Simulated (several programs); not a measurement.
## Many methods on one cell: MgSiSb2 (ordering on zincblende)

An ordered 4-atom cell of MgSiSb2 on the zincblende lattice (P-4m2), relaxed with r2SCAN in the unnamed code, was computed with several methods. It is tetragonal, P-4m2 (No. 115); a = 4.303 Å, c = 6.526 Å in the conventional setting, 30.21 Å³ an atom. Mg is surrounded by 4 Sb at 2.77 Å; Sb is surrounded by 2 Si at 2.63 Å and 2 Mg at 2.77 Å; Si is surrounded by 4 Sb at 2.63 Å. No spin polarisation and no zero-point or thermal motion; the cell was built from a prototype and may be hypothetical.

```cif
data_structure
_symmetry_space_group_name_H-M 'P-4m2'
_symmetry_Int_Tables_number 115
_cell_length_a 4.3033
_cell_length_b 4.3033
_cell_length_c 6.5262
_cell_angle_alpha 90.000
_cell_angle_beta 90.000
_cell_angle_gamma 90.000
_cell_volume 120.85
loop_
_atom_site_label
_atom_site_type_symbol
_atom_site_symmetry_multiplicity
_atom_site_Wyckoff_symbol
_atom_site_fract_x
_atom_site_fract_y
_atom_site_fract_z
_atom_site_occupancy
Mg1 Mg 1 a 0.00000 0.00000 0.00000 1
Sb1 Sb 2 g 0.00000 0.50000 0.26840 1
Si1 Si 1 c 0.50000 0.50000 0.50000 1
```

Gaps and times are for a single point on this cell; volume and bulk modulus come from each method's own relaxation or energy curve at fixed shape, which is too stiff where a cell has free coordinates or axes. Times are rough, from shared hosts (Arm Neoverse V1), and each method has its own mesh and cell size. A double dagger marks a value from a curve with shape and coordinates held. PM6 (MOPAC), PM7 (MOPAC), GFN1-xTB (tblite) treat a cluster of cells at its zone centre, which samples few k points: where these miss a band edge, the gap comes out too large for that reason alone. Gaps from k meshes are read at a limited set of points (mesh, symmetry points, PBE's band edges), so each method's own least gap may be somewhat smaller. xTB and the PM methods were fitted mostly to molecules, and can miss a solid's gap by electronvolts. Minimal bases can be far off for gaps. Times of the plane-wave ladder aren't listed, since it ran on unlike processors and cards. d marks a direct gap, i an indirect one (no mark: not told apart), a dash a value that wasn't computed or didn't pass its checks.

```json
{"method": "PBEsol", "kind": "semilocal", "gap (eV)": "–", "own volume (Å³/atom)": "29.87", "bulk modulus (GPa)": "–", "atoms computed": "4", "processor time": "–"}
{"method": "light PBE (260 eV and a coarse mesh)", "kind": "light plane-wave", "gap (eV)": "overlap 0.18", "own volume (Å³/atom)": "–", "bulk modulus (GPa)": "–", "atoms computed": "4", "processor time": "1.9 s"}
{"method": "GFN1-xTB (tblite)", "kind": "tight binding", "gap (eV)": "0", "own volume (Å³/atom)": "29.06‡", "bulk modulus (GPa)": "58‡", "atoms computed": "cluster", "processor time": "–"}
{"method": "PM7 (MOPAC)", "kind": "semi-empirical", "gap (eV)": "2.05", "own volume (Å³/atom)": "–", "bulk modulus (GPa)": "–", "atoms computed": "cluster", "processor time": "–"}
{"method": "PM6 (MOPAC)", "kind": "semi-empirical", "gap (eV)": "3.87", "own volume (Å³/atom)": "–", "bulk modulus (GPa)": "–", "atoms computed": "cluster", "processor time": "–"}
{"method": "PBE/SZV (CP2K)", "kind": "small basis", "gap (eV)": "0", "own volume (Å³/atom)": "32.58‡", "bulk modulus (GPa)": "37‡", "atoms computed": "4", "processor time": "–"}
{"method": "PBE/single zeta (GPAW)", "kind": "small basis", "gap (eV)": "overlap 0.23", "own volume (Å³/atom)": "–", "bulk modulus (GPa)": "–", "atoms computed": "4", "processor time": "–"}
{"method": "PBE", "kind": "semilocal", "gap (eV)": "overlap 0.14", "own volume (Å³/atom)": "30.97", "bulk modulus (GPa)": "43‡", "atoms computed": "4", "processor time": "–"}
{"method": "LDA", "kind": "semilocal", "gap (eV)": "overlap 0.14", "own volume (Å³/atom)": "29.09", "bulk modulus (GPa)": "–", "atoms computed": "4", "processor time": "–"}
{"method": "PBE/DZVP (CP2K)", "kind": "small basis", "gap (eV)": "overlap 0.14", "own volume (Å³/atom)": "31.47‡", "bulk modulus (GPa)": "41‡", "atoms computed": "4", "processor time": "–"}
{"method": "r2SCAN", "kind": "semilocal", "gap (eV)": "overlap 0.06", "own volume (Å³/atom)": "30.21", "bulk modulus (GPa)": "48‡", "atoms computed": "4", "processor time": "–"}
{"method": "PBE+SOC", "kind": "semilocal", "gap (eV)": "overlap 0.14", "own volume (Å³/atom)": "–", "bulk modulus (GPa)": "–", "atoms computed": "4", "processor time": "–"}
{"method": "PBE0", "kind": "hybrid", "gap (eV)": "0.78 d", "own volume (Å³/atom)": "–", "bulk modulus (GPa)": "–", "atoms computed": "4", "processor time": "–"}
{"method": "HSE06", "kind": "hybrid", "gap (eV)": "0.15 d", "own volume (Å³/atom)": "30.09", "bulk modulus (GPa)": "–", "atoms computed": "4", "processor time": "–"}
{"method": "HSE06+SOC", "kind": "hybrid", "gap (eV)": "0.08 i", "own volume (Å³/atom)": "–", "bulk modulus (GPa)": "–", "atoms computed": "4", "processor time": "–"}
```

Against HSE06 (0.15 eV) and with closed or daggered gaps left aside, the nearest gap at the points sampled is that of HSE06+SOC (-0.07 eV) and the farthest that of PM6 (MOPAC) (+3.72 eV). HSE06 is only a yardstick of convenience, and nearness to it can be luck.

Volumes against r2SCAN's: PBEsol -1.1 %, PBE +2.5 %, LDA -3.7 %, HSE06 -0.4 %.

Runs without a result: GFN2-xTB (tblite) (single point).

With PBE and r2SCAN the bands overlap or touch, or nearly. Semilocal functionals can close a real gap, so this doesn't show a metal; small gaps of other methods may in turn close between the points read or with spin-orbit coupling, and the solid may be a semimetal.

Only the rows marked +SOC include spin-orbit coupling.
